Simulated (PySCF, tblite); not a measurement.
# F₃H₂NSe, a complex of two parts: NMR shifts, interaction energy, infrared bands, spin-spin couplings and electronic excitations

Wanted: the NMR shifts, interaction energy, infrared bands, spin-spin couplings and electronic excitations for `FN(F)F` with `[SeH2]`.

Programs: tblite 0.8.0 and PySCF 2.14.0. All values are calculated, for the isolated system unless a continuum is named. Atoms count from 0, parts from 1.

### 1 Starting point

7 atoms, charge 0, multiplicity 1; geometry: rigid parts in contact. Parts: 1 = atoms 0–3, `FN(F)F`, charge 0; 2 = atoms 4–6, `[SeH2]`, charge 0.

### 2 Bringing the parts together with GFN2-xTB

The job: settings as JSON, then the geometry in Å.

```
{"job": {"kind": "dock", "xc": "GFN2-xTB", "basis": "xTB"}, "charge": 0, "multiplicity": 1, "parts": [{"atoms": "0-3", "charge": 0, "multiplicity": 1}, {"atoms": "4-6", "charge": 0, "multiplicity": 1}]}
F     -0.694391    -1.012606    -0.161496
N     -0.006524    -0.002878     0.433222
F     -0.527365     1.111160    -0.145003
F      1.228281    -0.095676    -0.126724
Se    -2.817796     2.161703    -1.219330
H     -3.177028     2.623472     0.093717
H     -4.083610     2.586215    -1.752140
```

With the program's defaults for keys left out, this is: GFN2-xTB search for minima from random contacts, gas phase.

The run is started by

```sh
> OMP_NUM_THREADS=1 python cluster_run.py task.json out
```

One launch serves the whole session: the jobs run in the order shown.

Output:

```text
step      E/eV     max force
  0    -575.09952    0.234
  1    -575.10083    0.169
  2    -575.10338    0.194
  3    -575.10495    0.228
  4    -575.10973    0.228
  5    -575.11358    0.180
  6    -575.11658    0.149
  7    -575.11843    0.129
  8    -575.11993    0.149
  9    -575.12092    0.114
 10    -575.12143    0.061
 11    -575.12174    0.055
 12    -575.12207    0.067
 13    -575.12238    0.060
 14    -575.12255    0.032
 15    -575.12263    0.032
 16    -575.12270    0.032
 17    -575.12281    0.037
 18    -575.12301    0.048
 19    -575.12339    0.066
 20    -575.12416    0.100
 21    -575.12553    0.175
 22    -575.12737    0.228
 23    -575.12988    0.188
 24    -575.13222    0.122
 25    -575.13323    0.136
 26    -575.13422    0.092
 27    -575.13499    0.090
 28    -575.13576    0.074
 29    -575.13612    0.046
 30    -575.13637    0.059
 31    -575.13657    0.054
 32    -575.13677    0.055
 33    -575.13738    0.104
 34    -575.13823    0.075
 35    -575.13851    0.231
 36    -575.14152    0.148
 37    -575.14396    0.140
 38    -575.13885    0.622
 39    -575.14664    0.120
 40    -575.14846    0.130
 41    -575.14893    0.547
 42    -575.15545    0.106
 43    -575.15818    0.086
 44    -575.15952    0.207
 45    -575.16216    0.069
 46    -575.16280    0.052
 47    -575.16348    0.040
 48    -575.16360    0.054
 49    -575.16380    0.071
 50    -575.16413    0.102
 51    -575.16483    0.119
 52    -575.16553    0.090
 53    -575.16592    0.037
 54    -575.16604    0.016
 55    -575.16607    0.014

distinct minima (kcal/mol above the one taken): 0.00 0.20 1.06 -0.21 1.25
by PBE0-D3(BJ)/def2-SVP single points: 0.00 0.23 1.30 1.44 -
binding energy -3.059 kcal/mol
```

The steps of the relaxation: (the energy doesn't fall at every step)

```
step  energy from step 0 (eV)  largest force (eV/Å)
   0                   0.0000                0.2338
   2                  -0.0039                0.1939
   4                  -0.0102                0.2274
   6                  -0.0171                0.1487
   8                  -0.0204                0.1489
  10                  -0.0219                0.0620
  12                  -0.0226                0.0675
  14                  -0.0230                0.0316
  16                  -0.0232                0.0324
  18                  -0.0235                0.0475
  20                  -0.0246                0.0999
  22                  -0.0279                0.2279
  24                  -0.0327                0.1220
  26                  -0.0347                0.0924
  28                  -0.0362                0.0735
  30                  -0.0369                0.0583
  32                  -0.0372                0.0546
  34                  -0.0387                0.0751
  36                  -0.0420                0.1482
  38                  -0.0393                0.6220
  40                  -0.0489                0.1302
  42                  -0.0559                0.1063
  44                  -0.0600                0.2078
  46                  -0.0633                0.0526
  48                  -0.0641                0.0536
  50                  -0.0646                0.1023
  52                  -0.0660                0.0898
  54                  -0.0665                0.0161
  55                  -0.0666                0.0136
```

Close pairs (by a distance rule), those that changed most:

```
  bond  before (Å)  after (Å)  change (Å)
Se4–H6       1.437      1.432      -0.006
 N1–F2       1.359      1.364      +0.005
 F0–N1       1.359      1.354      -0.005
 N1–F3       1.359      1.357      -0.002
Se4–H5       1.437      1.438      +0.000
```

Contacts between the parts in the structure taken on (a selection, picked against the atoms' radii; other short pairs can be missing):

```
   atoms  distance (Å)  kind (by distance and angle)  angle (°)
Se4···F2          2.95                chalcogen bond        161
Se4···F0          3.08                chalcogen bond        158
```

Minima and a leading contact of each: 0.00 kcal/mol, Se4···F2 2.95 Å (chalcogen bond); 0.20 kcal/mol, Se4···F2 2.98 Å (chalcogen bond); 1.06 kcal/mol, N1···Se4 3.23 Å (inside the van der Waals sum); -0.21 kcal/mol, Se4···N1 2.93 Å (chalcogen bond); 1.25 kcal/mol, F3···Se4 3.15 Å (inside the van der Waals sum).

### 3 Geometry optimisation at PBE0-D3(BJ)/def2-SVPD

The job: settings as JSON, then the geometry in Å.

```
{"job": {"xc": "PBE0", "basis": "def2-SVPD", "d3": "d3bj", "grid": 2, "kind": "geom", "shake": 0.01}, "charge": 0, "multiplicity": 1, "parts": [{"atoms": "0-3", "charge": 0, "multiplicity": 1}, {"atoms": "4-6", "charge": 0, "multiplicity": 1}]}
F     -0.959775    -0.686069    -0.442817
N     -0.065722    -0.120271     0.381927
F     -0.609898     1.104491     0.667979
F      1.004403     0.189540    -0.448213
Se    -2.849343     1.693349    -1.136796
H     -2.625099     2.775026    -0.195623
H     -3.942381     2.381320    -1.727058
```

Output:

```text
step   0  E = -2755.66061784  max force = 0.020578
step   1  E = -2755.66492791  max force = 0.008071
step   2  E = -2755.66521979  max force = 0.008876
step   3  E = -2755.66573110  max force = 0.002603
step   4  E = -2755.66591433  max force = 0.001405
step   5  E = -2755.66602652  max force = 0.001259
step   6  E = -2755.66606509  max force = 0.001553
step   7  E = -2755.66607556  max force = 0.000675
step   8  E = -2755.66608103  max force = 0.000223
optimisation converged
```

It took 48 s on 1 thread of Intel Xeon 6975P-C, shared host; peak memory 0.64 GiB.

Step by step:

```
step  energy from step 0 (eV)  largest force component (eV/Å)
   0                   0.0000                          1.0582
   1                  -0.1173                          0.4150
   2                  -0.1252                          0.4564
   3                  -0.1391                          0.1339
   4                  -0.1441                          0.0722
   5                  -0.1472                          0.0647
   6                  -0.1482                          0.0799
   7                  -0.1485                          0.0347
   8                  -0.1487                          0.0115
```

Close pairs (by a distance rule), those that changed most:

```
  bond  before (Å)  after (Å)  change (Å)
Se4–H6       1.420      1.470      +0.050
 N1–F3       1.389      1.355      -0.035
Se4–H5       1.451      1.470      +0.018
 F0–N1       1.342      1.355      +0.014
 N1–F2       1.370      1.360      -0.011
```

The end geometry stands in the next job.

```
                         at the end point                value
  point group (found at 0.08 Å tolerance)                   C1
rotational constants (GHz, main isotopes)  6.977, 0.808, 0.787
                        dipole moment (D)                 0.60
```

Contacts at the end point (a selection, picked against the atoms' radii; other short pairs can be missing):

```
   atoms  distance (Å)  kind (by distance and angle)  angle (°)
F2···Se4          3.56  beyond van der Waals contact          –
```

Against the parts relaxed at this level the binding energy is -1.01 kcal/mol, without counterpoise.

### 4 NMR shieldings: PBE0/pcSseg-2

The job: settings as JSON, then the geometry in Å.

```
{"job": {"kind": "nmr", "xc": "PBE0", "basis": "pcSseg-2"}, "charge": 0, "multiplicity": 1, "parts": [{"atoms": "0-3", "charge": 0, "multiplicity": 1}, {"atoms": "4-6", "charge": 0, "multiplicity": 1}]}
F     -0.727643    -0.801925    -0.327986
N      0.187822    -0.235928     0.495494
F     -0.421512     0.928458     0.844791
F      1.137512     0.186458    -0.373265
Se    -3.115687     1.767329    -1.327878
H     -2.723297     2.730314    -0.289237
H     -4.183200     2.659964    -1.802444
```

Level: GIAO PBE0/pcSseg-2 NMR shielding, non-relativistic, gas phase.

Output:

```text
coarse grid: 33296 points
cycle   1  E = -2756.1850244804  dE = -4.393e-01  |g| = 1.400e+00  |ddm| = 1.925e+00
cycle   2  E = -2755.6691133319  dE =  5.159e-01  |g| = 2.278e+00  |ddm| = 1.115e+00
cycle   3  E = -2756.3986753673  dE = -7.296e-01  |g| = 2.983e-01  |ddm| = 7.757e-01
cycle   4  E = -2756.4083849464  dE = -9.710e-03  |g| = 9.447e-02  |ddm| = 1.169e-01
cycle   5  E = -2756.4091015379  dE = -7.166e-04  |g| = 1.182e-02  |ddm| = 2.567e-02
cycle   6  E = -2756.4091203213  dE = -1.878e-05  |g| = 3.332e-03  |ddm| = 9.951e-03
cycle   7  E = -2756.4091225945  dE = -2.273e-06  |g| = 1.291e-03  |ddm| = 3.329e-03
final grid: 69624 points
cycle   8  E = -2756.4090762694  dE =  2.642e-07  |g| = 1.971e-03  |ddm| = 1.808e-03
cycle   9  E = -2756.4090752223  dE =  1.047e-06  |g| = 3.321e-03  |ddm| = 2.142e-03
cycle  10  E = -2756.4090768739  dE = -1.652e-06  |g| = 1.845e-04  |ddm| = 1.295e-03
cycle  11  E = -2756.4090768806  dE = -6.677e-09  |g| = 2.605e-05  |ddm| = 1.223e-04
cycle  12  E = -2756.4090768807  dE = -5.502e-11  |g| = 5.504e-06  |ddm| = 1.278e-05
converged SCF energy = -2756.4090768807

GIAO shielding tensors (ppm)
atom      isotropic    diamagn.    paramagn.     s11        s22        s33       span
  0 F       57.020     471.066    -414.045   -162.964     33.388    300.638    463.602
  1 N     -143.630     292.996    -436.626   -179.053   -173.588    -78.248    100.804
  2 F       59.190     471.837    -412.647   -163.600     33.128    308.042    471.642
  3 F       59.226     471.046    -411.820   -160.394     35.284    302.788    463.182
  4 Se    2104.127    2998.457    -894.331   1793.534   1986.158   2532.689    739.155
  5 H       30.052      29.136       0.917     20.875     25.948     43.334     22.459
  6 H       29.999      27.522       2.477     21.172     24.361     44.463     23.291

== part 1 alone, relaxed ==
coarse grid: 4320 points
cycle   1  E = -353.7012512279  dE =  6.744e-01  |g| = 1.098e+00  |ddm| = 1.458e+00
cycle   2  E = -353.1754561662  dE =  5.258e-01  |g| = 2.210e+00  |ddm| = 1.092e+00
cycle   3  E = -353.9048038781  dE = -7.293e-01  |g| = 6.253e-02  |ddm| = 6.942e-01
cycle   4  E = -353.9053000192  dE = -4.961e-04  |g| = 3.478e-02  |ddm| = 4.346e-02
cycle   5  E = -353.9054517890  dE = -1.518e-04  |g| = 4.478e-03  |ddm| = 1.432e-02
cycle   6  E = -353.9054556226  dE = -3.834e-06  |g| = 9.046e-04  |ddm| = 3.638e-03
final grid: 45808 points
cycle   7  E = -353.9020148012  dE = -3.077e-05  |g| = 2.188e-03  |ddm| = 1.393e-02
cycle   8  E = -353.9020141191  dE =  6.821e-07  |g| = 3.032e-03  |ddm| = 2.436e-03
cycle   9  E = -353.9020156531  dE = -1.534e-06  |g| = 5.679e-04  |ddm| = 1.370e-03
cycle  10  E = -353.9020156944  dE = -4.125e-08  |g| = 1.489e-04  |ddm| = 2.798e-04
cycle  11  E = -353.9020156976  dE = -3.206e-09  |g| = 1.501e-05  |ddm| = 8.442e-05
cycle  12  E = -353.9020156976  dE = -4.263e-11  |g| = 9.345e-06  |ddm| = 1.506e-05
converged SCF energy = -353.9020156976

GIAO shielding tensors (ppm)
atom      isotropic    diamagn.    paramagn.     s11        s22        s33       span
  0 F       59.381     470.314    -410.933   -162.474     35.143    305.474    467.949
  1 N     -143.442     292.319    -435.761   -175.654   -175.571    -79.100     96.554
  2 F       59.314     470.314    -411.000   -162.670     35.021    305.590    468.259
  3 F       59.290     470.315    -411.025   -162.713     34.978    305.605    468.318

== part 2 alone, relaxed ==
coarse grid: 12280 points
cycle   1  E = -2402.4864242951  dE = -1.118e+00  |g| = 8.696e-01  |ddm| = 1.266e+00
cycle   2  E = -2402.4934872484  dE = -7.063e-03  |g| = 5.781e-01  |ddm| = 2.877e-01
cycle   3  E = -2402.5063183048  dE = -1.283e-02  |g| = 9.460e-02  |ddm| = 1.302e-01
cycle   4  E = -2402.5067233884  dE = -4.051e-04  |g| = 1.570e-02  |ddm| = 3.828e-02
cycle   5  E = -2402.5067757972  dE = -5.241e-05  |g| = 1.797e-03  |ddm| = 1.532e-02
cycle   6  E = -2402.5067767873  dE = -9.901e-07  |g| = 2.571e-04  |ddm| = 1.539e-03
final grid: 23824 points
cycle   7  E = -2402.5067560997  dE = -1.218e-08  |g| = 2.277e-04  |ddm| = 4.949e-04
cycle   8  E = -2402.5067561021  dE = -2.442e-09  |g| = 2.604e-04  |ddm| = 2.802e-04
cycle   9  E = -2402.5067561076  dE = -5.458e-09  |g| = 2.131e-05  |ddm| = 1.039e-04
cycle  10  E = -2402.5067561077  dE = -1.091e-10  |g| = 1.994e-06  |ddm| = 1.813e-05
converged SCF energy = -2402.5067561077

GIAO shielding tensors (ppm)
atom      isotropic    diamagn.    paramagn.     s11        s22        s33       span
  0 Se    2111.871    2998.544    -886.673   1797.479   2002.171   2535.964    738.485
  1 H       30.035      29.136       0.898     21.444     24.661     43.999     22.555
  2 H       30.035      29.136       0.898     21.444     24.661     43.999     22.555
```

It took 23 s on 1 thread of Intel Xeon 6975P-C, shared host; peak memory 0.84 GiB.

No reference compound was run at this level, so shieldings alone are listed.

```
atoms             environment  σ (ppm)
   H6  hydrogen on a selenium    30.00
   H5  hydrogen on a selenium    30.05
   F0    fluorine bonded to N     57.0
   F2    fluorine bonded to N     59.2
   F3    fluorine bonded to N     59.2
   N1  nitrogen bonded to 3 F   -143.6
  Se4  selenium bonded to 2 H     2104
```

Charges from the same density, by scheme (e):

```
atoms  Mulliken    IAO  Hirshfeld  ESP fit
   F0     -0.14  -0.17      -0.05     0.04
   N1      0.44   0.53       0.18     0.00
   F2     -0.15  -0.18      -0.06     0.02
   F3     -0.14  -0.18      -0.06    -0.01
  Se4     -0.15  -0.13      -0.07    -0.30
```

Mayer bond orders: F0–N1 0.97, N1–F2 0.96, N1–F3 0.97.

What binding changes (parts relaxed alone, same level, their own basis):

```
atom  σ alone (ppm)  σ in the cluster  shift on binding (ppm)
 Se4        2111.87           2104.13                   +7.74
  F0          59.38             57.02                   +2.36
  N1        -143.44           -143.63                   +0.19
  F2          59.31             59.19                   +0.12
  F3          59.29             59.23                   +0.06
  H6          30.03             30.00                   +0.04
  H5          30.03             30.05                   -0.02
```

[end of part 1 of 3]
